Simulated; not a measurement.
# YMn3 (AuCu3 type): response to moved atoms and strain, part 2 of 4

How does YMn3 (AuCu3 type) push back when it is distorted? Each run changes the relaxed cell in one way. The cell was built by placing the elements on the sites of a structure type; the runs don't test whether it is the stable form.

DFT PBE, scalar-relativistic, plane waves, PAW.

### Step 3. Atom 3 (Mn) moved 0.2 Å along y

The input, input.yaml:

```yaml
crystal:
  lattice:
    - [4.1069131494, 0.0, 0.0]
    - [0.0, 4.1069131494, 0.0]
    - [0.0, 0.0, 4.1069131494]
  atoms:
    - { symbol: "Y", position: [0.0, 0.0, 0.0] }
    - { symbol: Mn, position: [0.0, 0.5, 0.5], spin: 3.65 }
    - { symbol: Mn, position: [0.5, 0.5486983758, 0.0], spin: 3.65 }
    - { symbol: Mn, position: [0.5, 0.0, 0.5], spin: 3.65 }
basis:
  ecutwfc: 420
  ecutrho_ratio: 4
kpoints:
  mp_grid: { grid: [8, 8, 8] }
hamiltonian:
  xc: pbe
scf:
  occupations: { method: gaussian, width: 0.05 }
  lower_state_search: "off"
output:
  forces: true
  stress: true
  eigenvalues: true
  populations: true
magnetization:
  spin_polarized: true
checkpoint:
  read: start.run
  write: ck
  compress: false
  write_wavefunctions: false
  write_every: 100000
```

start.run holds the converged state of the cell before the atoms were moved.

Started as:

```console
dft run input.yaml --threads 2 --pin off --max-ram 2662MiB --backend cpu --events-out ev --progress --plain --runs-dir out
```

The program printed:

```text
Warning: checkpoint.read: the run can stay near the saved state's solution: 1 site(s) moved relative to the saved geometry (max |Δs| = 4.870e-2 fractional); the SCF starts from the saved state under `checkpoint.density_extrapolation: transplant`, in force with no word given. A run without `checkpoint.read` takes nothing of the state. A lower free energy from it at the same positions (and U, V and field ramp, if any), with starting moments typed, shows a solution that this start missed, and an equal or higher one rules none out (checkpoint.read, Limitations, in the input reference)
Warning: RAYON_NUM_THREADS=2 ignored (pool sized by the plan → 2); use --threads N
[... 9 set-up lines as earlier in the session ...]
Crystal: 4 atoms, lattice volume = 69.270 Å³
Basis set: ecut = 420 eV, 1357 PW (Γ), exchange–correlation on 60×60×60 points (8 copies of the dense FFT grid, shifted against one another)
Bands: 41, of which v1, the nominal top of the filled ones, is band 28 counted from 1 (27 counted from 0)
Symmetry: 4 space group operations
Space group: Pmm2 (ITA 25), of the structure as read, at distance tolerance 4.1e-5 Å
Magnetic group: BNS 25.57 (UNI 155), of the structure as read, at distance tolerance 4.1e-5 Å
k-points: 125 of 512 (time reversal used)
[... 6 set-up lines as earlier in the session ...]
Starting moments: Σ|m| = 10.95 μB on 3 of 4 sites; this step starts from the density that it was given
[... 2 set-up lines as earlier in the session ...]
iter 1 solved again at ethr=4.67e-4 eV; its pass at ethr=3.10e-3 eV (dr2=2.61e-1 eV) is discarded
SCF iter   1: F=—  HF=-15543.530937 eV  |F-HF|=—  |Δ(HF+E_count)|=         —  Δρ=1.28e-2 (↑8.86e-3 ↓1.28e-2)  dr2=2.63e-1  dr2_m=5.20e-2  M=9.839 μB ∫|m|=10.423 μB  β_m=0.30  ethr=4.67e-4  ⟨swp⟩=1.1  Hψ=45135  notcnv=0
preconditioner: auto → Kerker (q_TF=auto, 2.633 Å⁻¹)  [metal: Δε(μ)=0.002 eV  Ē_g=9.220 eV  σ=0.050 eV  W_gap=0.02  n_scr=18 (ndim 8)  ℏωp=24.4 eV  f_vac=0.000  D(μ)=3.15/eV (n_scr^D=26)]
spin=Collinear: Kerker preconditioning applied to the charge; magnetization (m = ρ↑ − ρ↓) channel mixes plain (no charge-response kernel on spin).
SCF iter   2: F=—  HF=-15543.536162 eV  |F-HF|=—  |Δ(HF+E_count)|=   5.22e-3  Δρ=8.14e-3 (↑8.14e-3 ↓7.85e-3)  dr2=1.49e-1  dr2_m=2.44e-2  M=9.841 μB ∫|m|=10.424 μB  β_m=0.40  ethr=4.67e-4  ⟨swp⟩=2.0  Hψ=13426  notcnv=0
SCF iter   3: F=—  HF=-15543.539549 eV  |F-HF|=—  |Δ(HF+E_count)|=   3.39e-3  Δρ=7.80e-3 (↑4.75e-3 ↓7.80e-3)  dr2=1.24e-1  dr2_m=1.19e-2  M=9.843 μB ∫|m|=10.428 μB  β_m=0.42  ethr=2.66e-4  ⟨swp⟩=2.0  Hψ=13458  notcnv=0
SCF iter   4: F=—  HF=-15543.532995 eV  |F-HF|=—  |Δ(HF+E_count)|=   6.55e-3  Δρ=1.15e-3 (↑1.15e-3 ↓1.09e-3)  dr2=5.97e-3  dr2_m=1.22e-4  M=9.842 μB ∫|m|=10.427 μB  β_m=0.46  ethr=2.21e-4  ⟨swp⟩=2.2  Hψ=16679  notcnv=0  defer=17
SCF iter   5: F=—  HF=-15543.531920 eV  |F-HF|=—  |Δ(HF+E_count)|=   1.07e-3  Δρ=9.03e-4 (↑7.44e-4 ↓9.03e-4)  dr2=1.28e-3  dr2_m=2.13e-4  M=9.845 μB ∫|m|=10.429 μB  β_m=0.56  ethr=1.07e-5  ⟨swp⟩=2.1  Hψ=15116  notcnv=0  defer=17
SCF iter   6: F=—  HF=-15543.532264 eV  |F-HF|=—  |Δ(HF+E_count)|=   3.43e-4  Δρ=1.30e-3 (↑9.20e-4 ↓1.30e-3)  dr2=3.88e-3  dr2_m=4.69e-5  M=9.845 μB ∫|m|=10.428 μB  β_m=0.39  ethr=2.29e-6  ⟨swp⟩=2.0  Hψ=14513  notcnv=0  defer=17  recentre
SCF iter   7: F=—  HF=-15543.532020 eV  |F-HF|=—  |Δ(HF+E_count)|=   2.44e-4  Δρ=1.38e-4 (↑1.38e-4 ↓1.24e-4)  dr2=3.12e-5  dr2_m=4.20e-6  M=9.845 μB ∫|m|=10.427 μB  β_m=0.60  ethr=2.29e-6  ⟨swp⟩=1.7  Hψ=11442  notcnv=0  defer=17
SCF iter   8: F=—  HF=-15543.532015 eV  |F-HF|=—  |Δ(HF+E_count)|=   5.02e-6  Δρ=8.16e-5 (↑6.71e-5 ↓8.16e-5)  dr2=7.29e-6  dr2_m=1.77e-6  M=9.845 μB ∫|m|=10.427 μB  β_m=0.80  ethr=5.57e-8  ⟨swp⟩=2.2  Hψ=13182  notcnv=0  defer=17
SCF iter   9: F=—  HF=-15543.532021 eV  |F-HF|=—  |Δ(HF+E_count)|=   6.13e-6  Δρ=2.41e-5 (↑1.94e-5 ↓2.41e-5)  dr2=9.78e-7  dr2_m=1.40e-7  M=9.845 μB ∫|m|=10.426 μB  β_m=0.90  ethr=1.30e-8  ⟨swp⟩=2.3  Hψ=15512  notcnv=0  defer=17
SCF iter  10: F=—  HF=-15543.532021 eV  |F-HF|=—  |Δ(HF+E_count)|=   5.08e-7  Δρ=1.09e-5 (↑1.09e-5 ↓9.96e-6)  dr2=3.21e-7  dr2_m=7.13e-9  M=9.845 μB ∫|m|=10.426 μB  β_m=0.95  ethr=1.75e-9  ⟨swp⟩=2.0  Hψ=13030  notcnv=0  defer=17
SCF iter  11: F=—  HF=-15543.532021 eV  |F-HF|=—  |Δ(HF+E_count)|=   2.74e-8  Δρ=1.23e-5 (↑6.87e-6 ↓1.23e-5)  dr2=3.11e-7  dr2_m=5.71e-9  M=9.845 μB ∫|m|=10.426 μB  β_m=0.80  ethr=5.73e-10  ⟨swp⟩=2.1  Hψ=12879  notcnv=0  defer=17
SCF iter  12: F=-15543.532021 eV  HF=-15543.532021 eV  |F-HF|=4.81e-8  |Δ(HF+E_count)|=   1.61e-8  Δρ=5.18e-6 (↑2.43e-6 ↓5.18e-6)  dr2=5.18e-8  dr2_m=1.37e-9  M=9.845 μB ∫|m|=10.426 μB  ethr=1.79e-10  ⟨swp⟩=3.0  Hψ=29625  notcnv=0
the search or the solves at the SCF's close seem to have found levels that the self-consistency loop had missed (the run counts 1). By its estimate they hold under 1e-12 electrons; where the run keeps them, the occupations were computed again with them
SCF 1 converged in 12 iterations: F = -15543.532021 eV  dr2 = 5.18e-8
SCF converged after 12 iterations
Magnetization: 9.8446 μB (32.9223 up, 23.0777 down)
Absolute magnetization: 10.4264 μB (∫|ρ↑−ρ↓|, with the PAW one-centre terms)
Spin contamination: 0.3451 ħ² per cell (⟨S²⟩ above its minimum at these occupations)
Per-site moments (μB) at R_I (Å): [(-0.1428366069267659, 1.1410666514586458), (3.3415035077335213, 1.1979107817950383), (3.2466475501997283, 1.1410666514586458), (3.2722655472562665, 1.1410666514586458)]
Free energy (F): -15543.532021 eV
Harris-Foulkes:  -15543.532021 eV  (|F-HF|=4.81e-8)
Internal energy: -15543.528139 eV  (E = F + TS)
E sigma→0 (E₀):  -15543.530080 eV
Entropy (-TS):   -0.003882 eV (-0.970 meV/atom)
Fermi energy:    13.662929 eV
--- Per-component energies (eV) ---
  E_band       = -824.932554
  E_kinetic    = 1216.473438
  E_local      = -6693.051383  (includes V_loc(G=0)·N_el)
  E_nonlocal   = 790.753417
  E_hartree    = 2728.899928
  E_xc         = -511.853480
  E_vxc        = -632.165791  (∫ρ·V_xc dr)
  E_paw        = -6735.340751  (= ΣΔE_a)
  E_vpaw       = -964.742435  (= ΣTr[D̂ρ^β])
  E_aug_tail   = -0.000025  (compensation charges beyond the density's cutoff)
  E_ewald      = -6339.409283
  E_smearing   = -0.003882  (= −TS)
  E_closure    = -0.000000  (closes the sum)
  Σ components = -15543.532021   (vs F -15543.532021, Δ=0.00e0)
--- Forces (eV/Å), atoms counted from 1 ---
  atom   1  Y      0.00000000     0.62621411     0.00000000
  atom   2  Mn     0.00000000     0.41091807     0.00000000
  atom   3  Mn     0.00000000    -1.16674276     0.00000000
  atom   4  Mn     0.00000000     0.12956749     0.00000000
  max |Σ_I F_I| component: 4.31e-5 eV/Å
--- Stress (GPa, compression-positive) ---
        0.424522       0.000000       0.000000
        0.000000       0.874184       0.000000
        0.000000       0.000000       0.765793
  P = ⅓ Tr σ = 0.6882 GPa (6.882 kbar)
--- Band table (eV; the first three rows and the last of 250) ---
  k-point 0 ↑: bands = ["-66.8907", "-66.8441", "-66.8221", "-35.6874", "-35.6834", "-35.6640", "-35.6323", "-35.6305", "-35.6239", "-35.5336", "-35.4884", "-35.4580", "-27.7804", "-7.8845", "-7.8783", "-7.8681", "6.9008", "9.6865", "9.7020", "10.0701", "10.3028", "10.3292", "10.3293", "11.7519", "11.7597", "11.8094", "12.4798", "12.5294", "12.8847", "13.2243", "13.2468", "13.2716", "15.7322", "15.8483", "15.8596", "16.1654", "16.3433", "18.6467", "18.6887", "18.7136", "22.2135"]
  k-point 1 ↑: bands = ["-66.8906", "-66.8438", "-66.8225", "-35.6866", "-35.6829", "-35.6625", "-35.6391", "-35.6242", "-35.6225", "-35.5349", "-35.4913", "-35.4583", "-27.7792", "-7.8878", "-7.8851", "-7.8789", "7.0768", "9.7681", "9.8004", "10.1239", "10.3460", "10.4040", "10.4044", "11.6994", "11.7830", "11.8460", "12.4196", "12.5211", "12.8093", "13.0183", "13.1167", "13.2469", "14.7540", "15.7104", "15.8401", "16.2295", "16.8976", "18.5399", "18.7832", "18.8470", "21.9694"]
  k-point 2 ↑: bands = ["-66.8903", "-66.8430", "-66.8236", "-35.6845", "-35.6816", "-35.6585", "-35.6451", "-35.6250", "-35.6132", "-35.5380", "-35.4985", "-35.4591", "-27.7764", "-7.9347", "-7.8865", "-7.8803", "7.5819", "9.9087", "10.0781", "10.2889", "10.4824", "10.6124", "10.6162", "11.5370", "11.8439", "11.9229", "12.2159", "12.4907", "12.5606", "12.6028", "12.8102", "13.2472", "13.4170", "15.5388", "15.6643", "15.9714", "17.4183", "18.4825", "19.2299", "19.2355", "20.9627"]
  k-point 124 ↓: bands = ["-63.3347", "-63.3344", "-63.3250", "-32.2494", "-32.2452", "-32.2405", "-32.1546", "-32.1538", "-32.1425", "-32.1349", "-32.0155", "-32.0017", "-27.8648", "-8.0987", "-8.0941", "-8.0872", "10.8705", "10.8732", "10.9096", "12.4241", "13.4958", "14.2232", "14.2459", "14.2478", "14.4665", "14.6820", "14.7336", "14.8041", "14.8129", "14.8257", "14.8339", "15.0872", "16.1010", "16.1629", "16.1673", "17.4779", "17.4845", "17.5164", "19.1483", "19.2280", "22.3795"]
--- Löwdin populations: 4 sites ---
  site symbol       q [e]    m [muB]
     0      Y     11.6168    -0.4609
     1     Mn     14.5894     3.4933
     2     Mn     14.6077     3.4295
     3     Mn     14.5994     3.4578
  spilling = 0.010477 (of n_electrons = 56.000000)
```

Run time: 93 s. Hardware: 2 threads of Arm Neoverse N1, shared host; peak memory 0.72 GiB.

Result: volume 17.318 Å³/atom, pressure 0.69 GPa, a metal on this mesh, moments in the atoms' spheres Y -0.14; Mn 3.34, 3.25, 3.27 μB.

Forces on the atoms, as numbers:

| atom | x (eV/Å) | y (eV/Å) | z (eV/Å) |
| --- | --- | --- | --- |
| Y1 | 0.000 | 0.626 | 0.000 |
| Mn2 | 0.000 | 0.411 | 0.000 |
| Mn3 | 0.000 | -1.167 | 0.000 |
| Mn4 | 0.000 | 0.130 | 0.000 |

### Step 4. Strain e3 = -0.01, atoms carried along

The input, input.yaml:

```yaml
crystal:
  lattice:
    - [4.1069131494, 0.0, 0.0]
    - [0.0, 4.1069131494, 0.0]
    - [0.0, 0.0, 4.0658440179]
  atoms:
    - { symbol: "Y", position: [0.0, 0.0, 0.0] }
    - { symbol: Mn, position: [0.0, 0.5, 0.5], spin: 3.65 }
    - { symbol: Mn, position: [0.5, 0.5, 0.0], spin: 3.65 }
    - { symbol: Mn, position: [0.5, 0.0, 0.5], spin: 3.65 }
basis:
  ecutwfc: 420
  ecutrho_ratio: 4
kpoints:
  mp_grid: { grid: [8, 8, 8] }
hamiltonian:
  xc: pbe
scf:
  occupations: { method: gaussian, width: 0.05 }
output:
  forces: true
  stress: true
  eigenvalues: true
  populations: true
magnetization:
  spin_polarized: true
```

Started as:

```console
dft run input.yaml --threads 2 --pin off --max-ram 2662MiB --backend cpu --events-out ev --progress --plain --runs-dir out
```

The program printed:

```text
Warning: RAYON_NUM_THREADS=2 ignored (pool sized by the plan → 2); use --threads N
[... 9 set-up lines as earlier in the session ...]
Crystal: 4 atoms, lattice volume = 68.578 Å³
Basis set: ecut = 420 eV, 1357 PW (Γ), exchange–correlation on 60×60×60 points (8 copies of the dense FFT grid, shifted against one another)
Bands: 41, of which v1, the nominal top of the filled ones, is band 28 counted from 1 (27 counted from 0)
Symmetry: 16 space group operations
Space group: P4/mmm (ITA 123), of the structure as read, at distance tolerance 4.1e-5 Å
Magnetic group: BNS 123.339 (UNI 999), of the structure as read, at distance tolerance 4.1e-5 Å
k-points: 75 of 512
[... 5 set-up lines as earlier in the session ...]
Initial density: superposition of atomic densities (chi_scale 0.1, normalization cell)
Starting moments: Σ|m| = 10.95 μB on 3 of 4 sites
[... 2 set-up lines as earlier in the session ...]
iter 1 solved again at ethr=2.23e-3 eV; its pass at ethr=3.10e-3 eV (dr2=1.25e0 eV) is discarded
SCF iter   1: F=—  HF=-15543.070137 eV  |F-HF|=—  |Δ(HF+E_count)|=         —  Δρ=3.54e-2 (↑3.54e-2 ↓1.53e-2)  dr2=1.25e0  dr2_m=1.88e-1  M=9.858 μB ∫|m|=10.195 μB  β_m=0.30  ethr=2.23e-3  ⟨swp⟩=1.1  Hψ=26939  notcnv=0
Mixer restart at iter 1: flushing history
preconditioner: auto → Kerker (q_TF=auto, 2.638 Å⁻¹)  [metal: Δε(μ)=0.009 eV  Ē_g=9.180 eV  σ=0.050 eV  W_gap=0.10  n_scr=18 (ndim 8)  ℏωp=24.6 eV  f_vac=0.000  D(μ)=1.97/eV (n_scr^D=18)]
spin=Collinear: Kerker preconditioning applied to the charge; magnetization (m = ρ↑ − ρ↓) channel mixes plain (no charge-response kernel on spin).
SCF iter   2: F=—  HF=-15542.585256 eV  |F-HF|=—  |Δ(HF+E_count)|=   4.85e-1  Δρ=1.07e-2 (↑1.07e-2 ↓1.05e-2)  dr2=9.61e-2  dr2_m=4.62e-2  M=9.891 μB ∫|m|=10.314 μB  β_m=0.34  ethr=2.23e-3  ⟨swp⟩=2.0  Hψ=9199  notcnv=0
SCF iter   3: F=—  HF=-15542.963564 eV  |F-HF|=—  |Δ(HF+E_count)|=   3.78e-1  Δρ=9.23e-3 (↑9.23e-3 ↓8.78e-3)  dr2=1.13e-1  dr2_m=1.93e-2  M=9.874 μB ∫|m|=10.339 μB  β_m=0.67  ethr=1.72e-4  ⟨swp⟩=2.0  Hψ=8655  notcnv=0  defer=339
SCF iter   4: F=—  HF=-15543.555055 eV  |F-HF|=—  |Δ(HF+E_count)|=   5.91e-1  Δρ=9.04e-3 (↑9.04e-3 ↓5.03e-3)  dr2=1.44e-1  dr2_m=4.93e-3  M=9.867 μB ∫|m|=10.363 μB  β_m=0.83  ethr=1.72e-4  ⟨swp⟩=3.0  Hψ=11081  notcnv=0  defer=340
SCF iter   5: F=—  HF=-15543.644869 eV  |F-HF|=—  |Δ(HF+E_count)|=   8.98e-2  Δρ=1.42e-3 (↑1.42e-3 ↓7.10e-4)  dr2=4.61e-3  dr2_m=3.46e-4  M=9.857 μB ∫|m|=10.370 μB  β_m=0.92  ethr=1.72e-4  ⟨swp⟩=2.8  Hψ=10049  notcnv=0  defer=429
SCF iter   6: F=—  HF=-15543.645730 eV  |F-HF|=—  |Δ(HF+E_count)|=   8.61e-4  Δρ=1.12e-3 (↑1.12e-3 ↓2.48e-4)  dr2=1.05e-3  dr2_m=1.32e-4  M=9.849 μB ∫|m|=10.388 μB  β_m=0.89  ethr=8.22e-6  ⟨swp⟩=2.1  Hψ=9189  notcnv=0  defer=383
SCF iter   7: F=—  HF=-15543.645601 eV  |F-HF|=—  |Δ(HF+E_count)|=   1.29e-4  Δρ=5.78e-4 (↑5.78e-4 ↓1.69e-4)  dr2=2.33e-4  dr2_m=4.07e-5  M=9.848 μB ∫|m|=10.390 μB  β_m=0.72  ethr=1.87e-6  ⟨swp⟩=2.0  Hψ=10286  notcnv=0  defer=401
SCF iter   8: F=—  HF=-15543.645552 eV  |F-HF|=—  |Δ(HF+E_count)|=   4.90e-5  Δρ=1.03e-4 (↑8.87e-5 ↓1.03e-4)  dr2=2.37e-6  dr2_m=5.16e-6  M=9.848 μB ∫|m|=10.391 μB  β_m=0.86  ethr=4.17e-7  ⟨swp⟩=2.4  Hψ=8643  notcnv=0  defer=403
SCF iter   9: F=—  HF=-15543.645551 eV  |F-HF|=—  |Δ(HF+E_count)|=   1.19e-6  Δρ=4.82e-5 (↑4.82e-5 ↓4.69e-5)  dr2=5.89e-6  dr2_m=5.21e-8  M=9.848 μB ∫|m|=10.393 μB  β_m=0.86  ethr=4.23e-9  ⟨swp⟩=2.1  Hψ=9951  notcnv=0  defer=402
SCF iter  10: F=—  HF=-15543.645552 eV  |F-HF|=—  |Δ(HF+E_count)|=   1.51e-6  Δρ=1.08e-5 (↑4.84e-6 ↓1.08e-5)  dr2=1.79e-7  dr2_m=8.76e-9  M=9.848 μB ∫|m|=10.393 μB  β_m=0.93  ethr=4.23e-9  ⟨swp⟩=2.2  Hψ=9759  notcnv=0  defer=402
SCF iter  11: F=—  HF=-15543.645552 eV  |F-HF|=—  |Δ(HF+E_count)|=   4.50e-8  Δρ=5.22e-6 (↑5.22e-6 ↓3.17e-6)  dr2=3.80e-8  dr2_m=2.89e-9  M=9.848 μB ∫|m|=10.393 μB  β_m=0.97  ethr=3.19e-10  ⟨swp⟩=2.0  Hψ=7728  notcnv=0  defer=402
SCF iter  12: F=—  HF=-15543.645552 eV  |F-HF|=—  |Δ(HF+E_count)|=   1.32e-9  Δρ=7.96e-6 (↑3.65e-6 ↓7.96e-6)  dr2=1.14e-7  dr2_m=3.20e-9  M=9.848 μB ∫|m|=10.393 μB  β_m=0.98  ethr=6.79e-11  ⟨swp⟩=2.1  Hψ=8063  notcnv=0  defer=403
SCF iter  13: F=-15543.645552 eV  HF=-15543.645552 eV  |F-HF|=8.20e-9  |Δ(HF+E_count)|=   6.37e-9  Δρ=2.17e-6 (↑1.08e-6 ↓2.17e-6)  dr2=8.90e-9  dr2_m=2.63e-10  M=9.848 μB ∫|m|=10.393 μB  ethr=6.79e-11  ⟨swp⟩=7.0  Hψ=20182  notcnv=0
SCF 1 converged in 13 iterations: F = -15543.645552 eV  dr2 = 8.90e-9
SCF converged after 13 iterations
Magnetization: 9.8476 μB (32.9238 up, 23.0762 down)
Absolute magnetization: 10.3930 μB (∫|ρ↑−ρ↓|, with the PAW one-centre terms)
Spin contamination: 0.3358 ħ² per cell (⟨S²⟩ above its minimum at these occupations)
Per-site moments (μB) at R_I (Å): [(-0.15158043349054046, 1.1919362769206132), (3.295399351522758, 1.1919362769206132), (3.318512113738468, 1.1919362769206132), (3.29539935152276, 1.1919362769206132)]
Free energy (F): -15543.645552 eV
Harris-Foulkes:  -15543.645552 eV  (|F-HF|=8.20e-9)
Internal energy: -15543.642250 eV  (E = F + TS)
E sigma→0 (E₀):  -15543.643901 eV
Entropy (-TS):   -0.003302 eV (-0.826 meV/atom)
Fermi energy:    13.821713 eV
--- Per-component energies (eV) ---
  E_band       = -815.729258
  E_kinetic    = 1216.633175
  E_local      = -6640.457547  (includes V_loc(G=0)·N_el)
  E_nonlocal   = 790.404541
  E_hartree    = 2707.223244
  E_xc         = -512.062393
  E_vxc        = -632.450546  (∫ρ·V_xc dr)
  E_paw        = -6735.087549  (= ΣΔE_a)
  E_vpaw       = -964.302192  (= ΣTr[D̂ρ^β])
  E_aug_tail   = -0.000024  (compensation charges beyond the density's cutoff)
  E_ewald      = -6370.295697
  E_smearing   = -0.003302  (= −TS)
  E_closure    = -0.000000  (closes the sum)
  Σ components = -15543.645552   (vs F -15543.645552, Δ=0.00e0)
--- Forces (eV/Å), atoms counted from 1 ---
  atom   1  Y     -0.00000000    -0.00000000     0.00000000
  atom   2  Mn     0.00000000    -0.00000000     0.00000000
  atom   3  Mn     0.00000000     0.00000000     0.00000000
  atom   4  Mn     0.00000000     0.00000000     0.00000000
  max |Σ_I F_I| component: 1.63e-28 eV/Å
--- Stress (GPa, compression-positive) ---
        0.649247       0.000000       0.000000
        0.000000       0.649247       0.000000
        0.000000       0.000000       1.306358
  P = ⅓ Tr σ = 0.8683 GPa (8.683 kbar)
--- Band table (eV; the first three rows and the last of 150) ---
  k-point 0 ↑: bands = ["-66.7006", "-66.6799", "-66.6739", "-35.5066", "-35.5066", "-35.5001", "-35.4753", "-35.4753", "-35.4690", "-35.3272", "-35.3140", "-35.3140", "-27.6060", "-7.7023", "-7.7023", "-7.6988", "7.0229", "9.8125", "9.8222", "10.2065", "10.4517", "10.4579", "10.4579", "11.9241", "11.9241", "11.9666", "12.6793", "12.7155", "13.0915", "13.4425", "13.4618", "13.4618", "15.9853", "15.9853", "16.1461", "16.3221", "16.3820", "18.8764", "18.9243", "18.9243", "22.5827"]
  k-point 1 ↑: bands = ["-66.6999", "-66.6806", "-66.6739", "-35.5049", "-35.5049", "-35.4982", "-35.4760", "-35.4760", "-35.4692", "-35.3295", "-35.3150", "-35.3150", "-27.6047", "-7.7204", "-7.7029", "-7.7029", "7.2026", "9.9056", "9.9181", "10.2678", "10.5055", "10.5281", "10.5281", "11.9081", "11.9586", "11.9586", "12.6599", "12.6842", "13.0326", "13.2380", "13.2380", "13.4427", "15.0068", "15.9830", "15.9830", "16.2625", "17.1277", "18.8456", "18.9598", "18.9598", "22.1902"]
  k-point 2 ↑: bands = ["-66.6979", "-66.6825", "-66.6739", "-35.5003", "-35.5003", "-35.4935", "-35.4782", "-35.4782", "-35.4696", "-35.3355", "-35.3174", "-35.3174", "-27.6015", "-7.7720", "-7.7044", "-7.7044", "7.7178", "10.0564", "10.2085", "10.4493", "10.6594", "10.7348", "10.7348", "11.7423", "12.0366", "12.0366", "12.5058", "12.6784", "12.7497", "12.7497", "12.8728", "13.4431", "13.6404", "15.7971", "15.7971", "16.1040", "17.6541", "18.7730", "19.3388", "19.3388", "21.1489"]
  k-point 74 ↓: bands = ["-63.1721", "-63.1721", "-63.1613", "-32.0874", "-32.0812", "-32.0812", "-31.9893", "-31.9884", "-31.9774", "-31.9774", "-31.8460", "-31.8369", "-27.6868", "-7.9226", "-7.9147", "-7.9147", "11.0159", "11.0159", "11.0180", "12.5664", "13.6626", "14.3870", "14.4212", "14.4212", "14.9206", "14.9206", "14.9242", "14.9242", "14.9361", "14.9519", "14.9763", "15.0266", "16.3264", "16.3264", "16.3491", "17.6825", "17.6825", "17.7139", "19.3988", "19.4191", "22.6993"]
--- Löwdin populations: 4 sites ---
  site symbol       q [e]    m [muB]
     0      Y     11.6238    -0.4472
     1     Mn     14.5975     3.4477
     2     Mn     14.5929     3.4709
     3     Mn     14.5975     3.4477
  spilling = 0.010504 (of n_electrons = 56.000000)
```

Run time: 40 s. Hardware: 2 threads of Arm Neoverse N1, shared host; peak memory 0.65 GiB.

Read off: volume 17.144 Å³/atom, pressure 0.87 GPa, a metal on this mesh, moments in the atoms' spheres Y -0.15; Mn 3.30, 3.32 μB.

(Continued in part 3 of 4.)
